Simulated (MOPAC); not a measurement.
# One shape, several levels: C2H3BClF (SMILES B/C=C(\F)Cl)

Aim: a comparison of 5 runs (MNDO, PM6, PM6-D3H4, PM7, PM7-) of C2H3BClF. 

Program for the calculation: MOPAC 23.2.5.

2 further runs of the same task are left out: 2 set aside as unsound or not needed.

## 1. The molecule

The species is C2H3BClF (8 atoms), meant as a singlet with charge 0. SMILES: `B/C=C(\F)Cl`. Geometry: relaxed at GFN2-xTB.

Bond lengths: B1–C2 1.540 Å, C2–C3 1.333 Å, C3–F4 1.331 Å, C3–Cl5 1.718 Å, B1–H6 1.166 Å, B1–H7 1.167 Å, C2–H8 1.081 Å. Angles: B1–C2–C3 124.0°, C2–C3–F4 123.4°, C2–C3–Cl5 125.8°, F4–C3–Cl5 110.8°, B1–C2–H8 121.1°, C3–C2–H8 114.9°, C2–B1–H6 120.1°, C2–B1–H7 118.8°, H6–B1–H7 121.0°.

## 2. Energy and gradient at MNDO (run 1)

Contents of c2h3bclf.mop:

```
MNDO 1SCF BONDS DISP GRADIENTS AUX(PRECISION=6) THREADS=1
C2H3BClF

B 0.071030 1 -0.702410 1 1.203980 1
C 0.422220 1 0.274570 1 0.066990 1
C -0.306070 1 0.422840 1 -1.039900 1
F -1.423020 1 -0.259920 1 -1.278210 1
Cl 0.042550 1 1.494790 1 -2.335910 1
H -0.885210 1 -1.365740 1 1.131550 1
H 0.773570 1 -0.759800 1 2.133500 1
H 1.304930 1 0.895680 1 0.117990 1
```

Started as:

```bash
$ mopac c2h3bclf.mop
```

c2h3bclf.out:

```text
MOPAC v23.2.5
MNDO CALCULATION RESULTS
[...]
           Empirical Formula: C2 H3 B F Cl  =     8 atoms
      MOLECULAR POINT GROUP   :   Cs
[...]
     SCF FIELD WAS ACHIEVED
[...]
                              SUM =        -33.05182 KCAL/MOL = FINAL HEAT OF FORMATION
          TOTAL ENERGY            =      -1201.83054 EV
          ELECTRONIC ENERGY       =      -3073.30564 EV
          CORE-CORE REPULSION     =       1871.47510 EV
          COSMO AREA              =        119.08 SQUARE ANGSTROMS
          COSMO VOLUME            =        105.24 CUBIC ANGSTROMS
          GRADIENT NORM           =         99.03327          =       35.01355 PER ATOM
          IONIZATION POTENTIAL    =         10.925954 EV
          HOMO LUMO ENERGIES (EV) =        -10.926 -0.925
          NO. OF FILLED LEVELS    =         14
          MOLECULAR WEIGHT        =         92.3071         POINT GROUP:  Cs
[...]
                             CARTESIAN COORDINATES
   1    B        0.071030000    -0.702410000     1.203980000
   2    C        0.422220000     0.274570000     0.066990000
   3    C       -0.306070000     0.422840000    -1.039900000
   4    F       -1.423020000    -0.259920000    -1.278210000
   5   Cl        0.042550000     1.494790000    -2.335910000
   6    H       -0.885210000    -1.365740000     1.131550000
   7    H        0.773570000    -0.759800000     2.133500000
   8    H        1.304930000     0.895680000     0.117990000
           Empirical Formula: C2 H3 B F Cl  =     8 atoms
      MOLECULAR POINT GROUP   :   Cs
[...]
              NET ATOMIC CHARGES AND DIPOLE CONTRIBUTIONS
  ATOM NO.   TYPE          CHARGE      No. of ELECS.   s-Pop       p-Pop
    1          B           0.169470        2.8305     1.22983     1.60070
    2          C          -0.182182        4.1822     1.22149     2.96069
    3          C           0.255643        3.7444     1.19506     2.54930
    4          F          -0.161061        7.1611     1.88216     5.27890
    5         Cl          -0.065916        7.0659     1.98119     5.08473
    6          H          -0.043450        1.0434     1.04345
    7          H          -0.048020        1.0480     1.04802
    8          H           0.075516        0.9245     0.92448
 DIPOLE           X         Y         Z       TOTAL
 POINT-CHG.     0.880     0.220     0.687     1.138
 HYBRID         0.116     0.303    -0.355     0.481
 SUM            0.996     0.523     0.333     1.173
[...]
 * JOB ENDED NORMALLY *
[...]
```

Wall time 0.04 s (1 thread of AMD EPYC 9R45 (Zen 5), shared host).

## 3. Energy and gradient at PM6 (COSMO dichloromethane) (run 2)

Contents of calc.py:

```python
from ase.calculators.mopac import MOPAC
from ase import Atoms

mol = Atoms(
    ['B', 'C', 'C', 'F', 'Cl', 'H', 'H', 'H'],
    positions=[
        [0.071030, -0.702410, 1.203980],
        [0.422220, 0.274570, 0.066990],
        [-0.306070, 0.422840, -1.039900],
        [-1.423020, -0.259920, -1.278210],
        [0.042550, 1.494790, -2.335910],
        [-0.885210, -1.365740, 1.131550],
        [0.773570, -0.759800, 2.133500],
        [1.304930, 0.895680, 0.117990],
    ],
)
calc = MOPAC(label="job", method="PM6", task="1SCF GRADIENTS EPS=8.93 AUX(PRECISION=9) THREADS=1", charge=0)
mol.calc = calc
e = mol.get_potential_energy()
print("E =", round(e, 6), "eV")
print("forces (eV/A):")
for sym, f in zip(mol.get_chemical_symbols(), mol.get_forces()):
    print(f"{sym:2s} {f[0]:10.5f} {f[1]:10.5f} {f[2]:10.5f}")
homo, lumo = calc.get_homo_lumo_levels()
print(f"HOMO {homo:.3f} eV, LUMO {lumo:.3f} eV, gap {lumo - homo:.3f} eV")
print("heat of formation (kcal/mol): %.4f" % (calc.get_final_heat_of_formation() / 0.0433641153))
```

Started as:

```bash
$ export ASE_MOPAC_COMMAND="mopac PREFIX.mop > /dev/null 2>&1"
$ python calc.py
```

What it wrote:

```text
E = -1.071139 eV
forces (eV/A):
B    -0.00331    0.10539   -0.11792
C    -0.19877    0.34501   -0.85056
C    -0.25942   -0.47731    0.47929
F    -0.07749   -0.07473    0.02673
Cl    0.14313    0.24166   -0.22031
H    -0.40675   -0.25247   -0.09423
H     0.35159    0.05012    0.32205
H     0.45103    0.06233    0.45495
HOMO -10.596 eV, LUMO -0.899 eV, gap 9.697 eV
heat of formation (kcal/mol): -24.7011
```

The calculator wrote job.mop:

```
PM6 1SCF GRADIENTS EPS=8.93 AUX(PRECISION=9) THREADS=1 DISP RELSCF=0.0001 
Title: ASE calculation

 B  0.07103 1 -0.70241 1 1.20398 1
 C  0.42222 1 0.27457 1 0.06699 1
 C  -0.30607 1 0.42284 1 -1.0399 1
 F  -1.42302 1 -0.25992 1 -1.27821 1
 Cl 0.04255 1 1.49479 1 -2.33591 1
 H  -0.88521 1 -1.36574 1 1.13155 1
 H  0.77357 1 -0.7598 1 2.1335 1
 H  1.30493 1 0.89568 1 0.11799 1
```

Run time: 0.12 s. Hardware: 1 thread of AMD EPYC 9R45 (Zen 5), shared host.

Runs 3 to 4 aren't shown in full; the table further down has their settings and results.

## 4. Energy and forces at PM7- (COSMO dichloromethane) (run 5)

Contents of calc.py:

```python
from ase.calculators.mopac import MOPAC
from ase import Atoms

atoms = Atoms(
    ['B', 'C', 'C', 'F', 'Cl', 'H', 'H', 'H'],
    positions=[
        [0.071030, -0.702410, 1.203980],
        [0.422220, 0.274570, 0.066990],
        [-0.306070, 0.422840, -1.039900],
        [-1.423020, -0.259920, -1.278210],
        [0.042550, 1.494790, -2.335910],
        [-0.885210, -1.365740, 1.131550],
        [0.773570, -0.759800, 2.133500],
        [1.304930, 0.895680, 0.117990],
    ],
)
calc = MOPAC(label="job", method="PM7-", task="1SCF GRADIENTS EPS=8.93 AUX(PRECISION=6) THREADS=1")
atoms.calc = calc
e = atoms.get_potential_energy()
print("energy / eV: %.6f" % e)
print("forces (eV/A):")
for sym, f in zip(atoms.get_chemical_symbols(), atoms.get_forces()):
    print(f"{sym:2s} {f[0]:10.5f} {f[1]:10.5f} {f[2]:10.5f}")
```

Started as:

```bash
$ export ASE_MOPAC_COMMAND="mopac PREFIX.mop > /dev/null 2>&1"
$ python calc.py
```

What it wrote:

```text
energy / eV: -1.275856
forces (eV/A):
B     0.06727    0.32679   -0.40665
C    -0.19305    0.46038   -1.02696
C    -0.78969   -0.77407    0.32411
F     0.71011    0.60009   -0.11418
Cl   -0.17187   -0.23311    0.16298
H    -0.11867   -0.25989    0.26752
H    -0.02924   -0.20678    0.28758
H     0.52513    0.08659    0.50561
```

The calculator wrote job.mop:

```
PM7- 1SCF GRADIENTS EPS=8.93 AUX(PRECISION=6) THREADS=1 DISP RELSCF=0.0001 
Title: ASE calculation

 B  0.07103 1 -0.70241 1 1.20398 1
 C  0.42222 1 0.27457 1 0.06699 1
 C  -0.30607 1 0.42284 1 -1.0399 1
 F  -1.42302 1 -0.25992 1 -1.27821 1
 Cl 0.04255 1 1.49479 1 -2.33591 1
 H  -0.88521 1 -1.36574 1 1.13155 1
 H  0.77357 1 -0.7598 1 2.1335 1
 H  1.30493 1 0.89568 1 0.11799 1
```

Run time: 0.14 s. Hardware: 1 thread of AMD EPYC 9R45 (Zen 5), shared host.

## 5. The series

```csv
run,level,keywords,dielectric constant,partner,heat of formation (kcal/mol),dipole moment (D),HOMO energy (eV),LUMO energy (eV),wall time
1,MNDO,BONDS DISP,–,base,-33.05,1.17,-10.93,-0.93,0.04 s
2,PM6 (COSMO dichloromethane),–,8.93,base,-24.70,0.90,-10.60,-0.90,0.12 s
3,PM6-D3H4,BONDS DISP,–,base,-23.70,0.73,-10.63,-0.98,0.04 s
4,PM7,BONDS DISP,–,base,-28.85,0.97,-10.82,-1.32,0.04 s
5,PM7- (COSMO dichloromethane),–,8.93,other method,-29.42,1.26,-10.79,-1.20,0.14 s
```

## 6. What came out

| quantity | value |
| --- | --- |
| run 5: total energy | -39.47623 Eh |
| run 5: dipole moment | 1.26 D |
| run 5: HOMO energy | -10.79 eV |
| run 5: LUMO energy | -1.20 eV |
| run 5: HOMO–LUMO gap | 9.59 eV |
| run 5: heat of formation at this unrelaxed shape | -29.4 kcal/mol |
| run 5: largest force on an atom | 1.152 eV/Å |

**Reading.** The dipole moment (its size) runs from 0.73 D (PM6-D3H4) to 1.26 D (PM7-). The two ends differ in method and solvent. The HOMO–LUMO gap runs from 9.50 eV (PM7) to 10.00 eV (MNDO). Force-field and semi-empirical energies have zeros of their own, so their totals don't compare. All runs together took 0.38 s, the longest 0.14 s.
